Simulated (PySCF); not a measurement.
# C₅H₉FO: a tour of settings, part 2 of 2

PySCF 2.14.0. Atoms count from 0. The steps go on from the part before.

### Step 5. TDDFT and polarisability: HF/6-311G**

What the job is given:

```
{"job": {"kind": "uv", "xc": "HF", "basis": "6-311G**", "nstates": 1, "ntriplets": 5, "tda": true, "scf": {"aux": "def2-qzvpp-jkfit"}}, "charge": 0, "multiplicity": 1}
C      2.337280    -0.156635     0.528651
O      1.060832    -0.370014     1.108468
C      0.037457     0.356664     0.556603
F      0.316070     1.715236     0.705466
C     -1.347817    -0.013881     1.098888
C     -1.824276    -0.297618    -0.336330
C     -0.423968     0.038309    -0.880068
H      3.018215    -0.812764     1.065094
H      2.650825     0.883355     0.650165
H      2.337118    -0.411637    -0.535399
H     -1.843655     0.812476     1.600253
H     -1.310698    -0.876265     1.757810
H     -2.137167    -1.323592    -0.510844
H     -2.603394     0.377038    -0.681400
H      0.103117    -0.804519    -1.320824
H     -0.377537     0.892790    -1.550461
```

Method: TDA HF/6-311G**, vertical, gas phase, core orbitals frozen in the response.

The log of the run:

```text
final grid: 127200 points
cycle   1  E = -368.8006469791  dE =  1.580e+00  |g| = 7.629e-01  |ddm| = 3.076e+00
cycle   2  E = -368.9065804019  dE = -1.059e-01  |g| = 4.408e-01  |ddm| = 8.109e-01
cycle   3  E = -368.9382577866  dE = -3.168e-02  |g| = 7.354e-02  |ddm| = 2.860e-01
cycle   4  E = -368.9400219722  dE = -1.764e-03  |g| = 1.616e-02  |ddm| = 9.361e-02
cycle   5  E = -368.9401084620  dE = -8.649e-05  |g| = 4.079e-03  |ddm| = 2.207e-02
cycle   6  E = -368.9401157833  dE = -7.321e-06  |g| = 1.182e-03  |ddm| = 7.463e-03
cycle   7  E = -368.9401164743  dE = -6.910e-07  |g| = 3.732e-04  |ddm| = 2.420e-03
cycle   8  E = -368.9401165310  dE = -5.671e-08  |g| = 1.439e-04  |ddm| = 5.701e-04
cycle   9  E = -368.9401165383  dE = -7.258e-09  |g| = 3.353e-05  |ddm| = 2.156e-04
cycle  10  E = -368.9401165387  dE = -4.294e-10  |g| = 1.113e-05  |ddm| = 5.825e-05
converged SCF energy = -368.9401165387

Static polarisability (au): isotropic 53.859, principal 48.968 51.617 60.992

Singlet excitations
state   eV       nm        f      main configurations
  1  10.3654    119.6   0.00885   H->L 0.46, H->L+1 0.19, H->L+2 0.14

Triplet excitations (Tamm-Dancoff, eV): 9.5909 9.8449 10.0071 10.0738 10.1145
```

Wall time 5.5 s (1 thread of Arm Neoverse V2, shared host); peak memory 0.82 GiB.

This run: HOMO -11.58 eV, LUMO 4.23 eV; lowest singlet 10.37 eV.

### Step 6. Nuclear shieldings: wB97X-D/pcSseg-1

Same as in step 5 but for these lines:

```diff
@@ -1,2 +1,2 @@
-{"job": {"kind": "uv", "xc": "HF", "basis": "6-311G**", "nstates": 1, "ntriplets": 5, "tda": true, "scf": {"aux": "def2-qzvpp-jkfit"}}, "charge": 0, "multiplicity": 1}
+{"job": {"kind": "nmr", "xc": "wB97X-D", "basis": "pcSseg-1", "pop": true, "grid": 4}, "charge": 0, "multiplicity": 1}
 C      2.337280    -0.156635     0.528651
```

With the program's defaults for keys left out, this is: GIAO wB97X-D/pcSseg-1 NMR shielding, non-relativistic, gas phase.

The log of the run:

```text
coarse grid: 13184 points
cycle   1  E = -370.6621330277  dE =  1.161e+00  |g| = 7.634e-01  |ddm| = 3.441e+00
cycle   2  E = -370.6579849447  dE =  4.148e-03  |g| = 8.479e-01  |ddm| = 8.942e-01
cycle   3  E = -370.7665692916  dE = -1.086e-01  |g| = 5.033e-02  |ddm| = 4.473e-01
cycle   4  E = -370.7670244973  dE = -4.552e-04  |g| = 2.448e-02  |ddm| = 5.165e-02
cycle   5  E = -370.7671639187  dE = -1.394e-04  |g| = 4.544e-03  |ddm| = 2.206e-02
cycle   6  E = -370.7671695674  dE = -5.649e-06  |g| = 7.850e-04  |ddm| = 5.500e-03
final grid: 341512 points
cycle   7  E = -370.8307736692  dE = -2.026e-04  |g| = 7.353e-03  |ddm| = 5.378e-02
cycle   8  E = -370.8307752631  dE = -1.594e-06  |g| = 7.731e-03  |ddm| = 1.038e-02
cycle   9  E = -370.8307837228  dE = -8.460e-06  |g| = 5.587e-04  |ddm| = 4.062e-03
cycle  10  E = -370.8307838102  dE = -8.740e-08  |g| = 2.838e-04  |ddm| = 1.173e-03
cycle  11  E = -370.8307838287  dE = -1.852e-08  |g| = 5.383e-05  |ddm| = 2.773e-04
cycle  12  E = -370.8307838296  dE = -8.822e-10  |g| = 1.901e-05  |ddm| = 1.021e-04
converged SCF energy = -370.8307838296

GIAO shielding tensors (ppm)
atom      isotropic    diamagn.    paramagn.     s11        s22        s33       span
  0 C      135.498     244.649    -109.151    111.264    112.047    183.184     71.920
  1 O      250.719     398.105    -147.386    183.298    262.790    306.069    122.771
  2 C       68.869     244.893    -176.025     49.451     51.773    105.382     55.931
  3 F      301.951     478.177    -176.226    228.052    299.500    378.301    150.249
  4 C      149.168     250.901    -101.733    132.079    136.717    178.709     46.630
  5 C      177.672     250.260     -72.588    166.426    182.452    184.138     17.712
  6 C      153.115     251.363     -98.248    133.978    147.138    178.229     44.251
  7 H       28.323      28.365      -0.042     24.203     26.163     34.604     10.401
  8 H       28.158      29.277      -1.119     23.553     26.735     34.186     10.633
  9 H       28.511      30.518      -2.007     24.380     27.246     33.906      9.526
 10 H       29.216      29.939      -0.724     26.002     27.493     34.153      8.151
 11 H       29.367      30.483      -1.117     26.095     28.077     33.928      7.834
 12 H       30.188      29.941       0.248     26.575     27.278     36.712     10.137
 13 H       30.032      29.660       0.372     26.567     27.043     36.486      9.920
 14 H       29.385      32.118      -2.733     25.384     29.159     33.611      8.227
 15 H       29.435      31.342      -1.906     26.064     27.972     34.269      8.205
```

Run time: 32 s. Hardware: 1 thread of Arm Neoverse V2, shared host; peak memory 0.84 GiB.

Key values: δ C2 118.2, C0 51.6, C4 35.9, C5 9.4, H7 3.50, H10 2.51 ppm (means over like atoms).

### Step 7. Run by run: NMR shifts

Shifts (ppm) of some atoms, chosen among heavy atoms and hydrogens apart, means over like atoms, with basis size and wall time:

| run | C2 | C0 | C4 | H10 | H11 | O1 | F3 | functions | time |
| --- | --- | --- | --- | --- | --- | --- | --- | --- | --- |
| PBE0/pcSseg-1 | 118.4 | 50.8 | 35.8 | 2.54 | 2.51 | 89.0 | -125.9 | 164 | 21 s |
| wB97X-D/pcSseg-1 | 118.2 | 51.6 | 35.9 | 2.51 | 2.46 | 84.0 | -120.8 | 164 | 32 s |

### Step 8. Side by side: electronic excitations

Excitations and ground-state properties, with basis size and wall time:

| run | lowest singlet (eV) | brightest (eV) | f | gap (eV) | α (Å³) | μ (D) | functions | time |
| --- | --- | --- | --- | --- | --- | --- | --- | --- |
| PBE0/def2-SVPD | 7.59 | 8.50 | 0.023 | 8.75 | 9.34 | 1.66 | 218 | 33 s |
| HF/6-311G** | 10.37 | 10.37 | 0.009 | 15.81 | 7.98 | 1.80 | 180 | 5.5 s |

### Step 9. What came out

The summary covers parts 1 to 2.

| quantity | value |
| --- | --- |
| ¹³C shifts against TMS (PBE0/pcSseg-1, means over atoms taken as alike) | 118.4, 50.8, 35.8, 9.4 ppm |
| ¹H shifts against TMS (PBE0/pcSseg-1, means over atoms taken as alike) | 3.50, 2.54, 2.51, 1.81, 1.65 ppm |
| ¹⁷O shifts against H2O (PBE0/pcSseg-1) | 89.0 ppm |
| ¹⁹F shifts against CFCl3 (PBE0/pcSseg-1) | -125.9 ppm |
| surface potential, least and greatest | -1.25 V and 0.79 V |
| lowest singlet (PBE0/def2-SVPD) | 7.59 eV (163 nm), f = 0.003 |
| brightest single state of those computed | state 5, 8.50 eV, f = 0.023 |
| lowest triplet | 7.47 eV |
| largest coupling of the table (LC-wPBE/STO-3G) | ¹J(C,F) C2–F3, -237.6 Hz |
| range of the shift of F3 | -125.9 to -120.8 ppm |
| range of the lowest singlet | 7.59 to 10.37 eV |
| property runs in this session | 5, of which 0 failed and 1 gave unsound results |

What this shows: Single values in the summary come from the first run of each kind that ended normally (PBE0/pcSseg-1; PBE0/def2-SVPD; LC-wPBE/STO-3G), which need not be the best level. A minimal basis gives no usable values, so read them as a test of settings alone. H7, H8, H9 (mean) (hydrogen on a methyl carbon bonded to O) lies farthest downfield among hydrogen, at 3.50 ppm; its carbon carries O, which withdraws density. At PBE0/pcSseg-1: The widest tensor belongs to F3: span 153 ppm, with a paramagnetic part of -181 ppm. The lowest singlet, at 7.59 eV, is HOMO→LUMO 0.96 and is weak; of the 6 states computed, the strongest absorption comes from state 5 at 8.50 eV. The lowest triplet lies 0.12 eV below the lowest singlet (triplets in Tamm-Dancoff, singlets in full TDDFT). States above −ε(HOMO) lie where TDDFT describes them poorly and they hang on the basis; the brightest is among them. Of the pairs tabulated at LC-wPBE/STO-3G, C2–F3 couples most strongly (-237.6 Hz; Fermi contact -222.8 Hz). Couplings across rotatable bonds belong to this one conformer; where others are populated, the observed values are averages. Across the 2 runs the shift of F3 moves most, between -125.9 (PBE0/pcSseg-1) and -120.8 ppm (wB97X-D/pcSseg-1). The lowest singlet runs from 7.59 eV (PBE0/def2-SVPD) to 10.37 eV (HF/6-311G**), while the orbital gap spans 8.75 to 15.81 eV. The lowest state need not be the same one in every run. The runs solved for a few states only, so the brightest column depends on that window. Couplings from bases without tight functions are rough.
